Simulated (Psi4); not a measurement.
**BrF (bromine fluoride) at TPSS/cc-pVDZ (sweep point 1)**

Aim: the vertical singlet–triplet gap of BrF (bromine fluoride) at TPSS/cc-pVDZ (sweep point 1), from 2 runs. 

The calculation is run with Psi4 1.11.

### Step 1. The molecule

BrF: 2 atoms, total charge 0, spin state singlet. SMILES: `FBr`. The coordinates come from a PBE0-D4/def2-TZVP relaxation.

Bond lengths: F1–Br2 1.754 Å.

### Step 2. The energy at TPSS/cc-pVDZ (sweep point 1)

Contents of brf.in:

```
memory 1.6 GB

molecule mol {
  0 1
  F      0.000000     0.000000     0.023210
  Br     0.000000     0.000000     1.776730
  symmetry c1
}

set puream true
set scf_type pk
set dft_radial_points 99
set dft_spherical_points 590

energy('tpss/cc-pVDZ')
```

Started as:

```console
$ psi4 -n 1 brf.in brf.out
```

brf.out, shortened:

```text
[...]
  Running in c1 symmetry.
[...]
  Nuclear repulsion =   95.060690132447888
[...]
  Multiplicity = 1
[...]
  Nalpha       = 22
  Nbeta        = 22
[...]
    Number of basis functions: 41
[...]
   @RKS iter   1: -2673.71901094356917   -1.35493e+00   1.38137e-02 ADIIS/DIIS
[...]
   @RKS iter   8: -2673.81990882955915   -7.77118e-09   2.84395e-07 DIIS
[...]
    Orbital Energies [Eh]
    ---------------------
    Doubly Occupied:
       1A   -481.808847     2A    -62.029134     3A    -55.867670
       4A    -55.860187     5A    -55.860187     6A    -24.451409
       7A     -8.551053     8A     -6.405205     9A     -6.379067
      10A     -6.379067    11A     -2.565161    12A     -2.558445
      13A     -2.558445    14A     -2.539143    15A     -2.539143
      16A     -1.129405    17A     -0.733033    18A     -0.458584
      19A     -0.393797    20A     -0.393797    21A     -0.264809
      22A     -0.264809
[...]
  @RKS Final Energy: -2673.81990882955915
   => Energetics <=
    Nuclear Repulsion Energy =             95.0606901324478883
    One-Electron Energy =               -3908.9034384739361485
    Two-Electron Energy =                1241.6720444524451068
    DFT Exchange-Correlation Energy =    -101.6492049405156024
    Empirical Dispersion Energy =           0.0000000000000000
    VV10 Nonlocal Energy =                  0.0000000000000000
    Total Energy =                      -2673.8199088295591537
[...]
 Multipole Moments:
 ------------------------------------------------------------------------------------
     Multipole            Electronic (a.u.)      Nuclear  (a.u.)        Total (a.u.)
 ------------------------------------------------------------------------------------
 L = 1.  Multiply by 2.5417464519 to convert [e a0] to [Debye]
 Dipole X            :          0.0000000            0.0000000            0.0000000
 Dipole Y            :         -0.0000000            0.0000000           -0.0000000
 Dipole Z            :          2.0655900           -1.5337389            0.5318511
 Magnitude           :                                                    0.5318511
[...]
```

Run time: 15 s. Hardware: 1 thread of Intel Xeon at 2.70GHz, shared host; peak memory 0.71 GiB.

### Step 3. The triplet, same level

Contents of input.inp:

```
memory 1.6 GB

molecule molecule1 {
  0 3
  F      0.000000     0.000000     0.023210
  Br     0.000000     0.000000     1.776730
  units angstrom
  symmetry c1
}

set globals {
  reference uks
  puream true
  scf_type pk
  dft_radial_points 99
  dft_spherical_points 590
  maxiter 100
}

energy_value = energy('tpss/cc-pVDZ')
```

Started as:

```console
$ psi4 -n 1 input.inp input.out
```

input.out:

```text
[...]
  Running in c1 symmetry.
[...]
  Nuclear repulsion =   95.060690132447888
[...]
  Multiplicity = 3
[...]
  Nalpha       = 23
  Nbeta        = 21
[...]
    Number of basis functions: 41
[...]
   @UKS iter   1: -2673.61803745432326   -1.25396e+00   1.41296e-02 DIIS/ADIIS
[...]
   @UKS iter   9: -2673.72365747212962   -1.94427e-08   2.95617e-07 DIIS
[...]
   @S^2 Observed:                2.002058458E+00
[...]
    Orbital Energies [Eh]
    ---------------------
    Alpha Occupied:
       1A   -481.807289     2A    -62.026827     3A    -55.863282
       4A    -55.862294     5A    -55.857631     6A    -24.436027
       7A     -8.551499     8A     -6.394940     9A     -6.393345
      10A     -6.377729    11A     -2.562259    12A     -2.561838
      13A     -2.550182    14A     -2.548972    15A     -2.545566
      16A     -1.132358    17A     -0.755682    18A     -0.465027
      19A     -0.421626    20A     -0.390693    21A     -0.307896
      22A     -0.271102    23A     -0.166192
    Alpha Virtual:
      24A      0.384144    25A      0.431076    26A      0.435418
[...]
  @UKS Final Energy: -2673.72365747212962
   => Energetics <=
    Nuclear Repulsion Energy =             95.0606901324478883
    One-Electron Energy =               -3908.9722857938827474
    Two-Electron Energy =                1241.8620117181435489
    DFT Exchange-Correlation Energy =    -101.6740735288379653
    Empirical Dispersion Energy =           0.0000000000000000
    VV10 Nonlocal Energy =                  0.0000000000000000
    Total Energy =                      -2673.7236574721296165
[...]
 Multipole Moments:
 ------------------------------------------------------------------------------------
     Multipole            Electronic (a.u.)      Nuclear  (a.u.)        Total (a.u.)
 ------------------------------------------------------------------------------------
 L = 1.  Multiply by 2.5417464519 to convert [e a0] to [Debye]
 Dipole X            :          0.0000000            0.0000000            0.0000000
 Dipole Y            :         -0.0000000            0.0000000           -0.0000000
 Dipole Z            :          1.9440085           -1.5337389            0.4102696
 Magnitude           :                                                    0.4102696
[...]
```

Wall time 19 s (1 thread of Intel Xeon at 2.70GHz, shared host); peak memory 0.71 GiB.

### Step 4. What came out

At TPSS/cc-pVDZ (sweep point 1):

| quantity | value |
| --- | --- |
| singlet: total energy | -2673.81991 Eh |
| singlet: dipole moment | 1.35 D |
| singlet: HOMO energy | -7.21 eV |
| singlet: LUMO energy | -4.07 eV |
| singlet: HOMO–LUMO gap | 3.14 eV |
| triplet: total energy | -2673.72366 Eh |
| triplet: dipole moment | 1.04 D |
| triplet: HOMO energy (highest over α and β) | -4.52 eV |
| triplet: ⟨S²⟩ | 2.002 |
| vertical energy of the triplet above the singlet | 2.619 eV |

What this shows: At this shape the triplet lies 2.62 eV (253 kJ/mol) above the singlet.
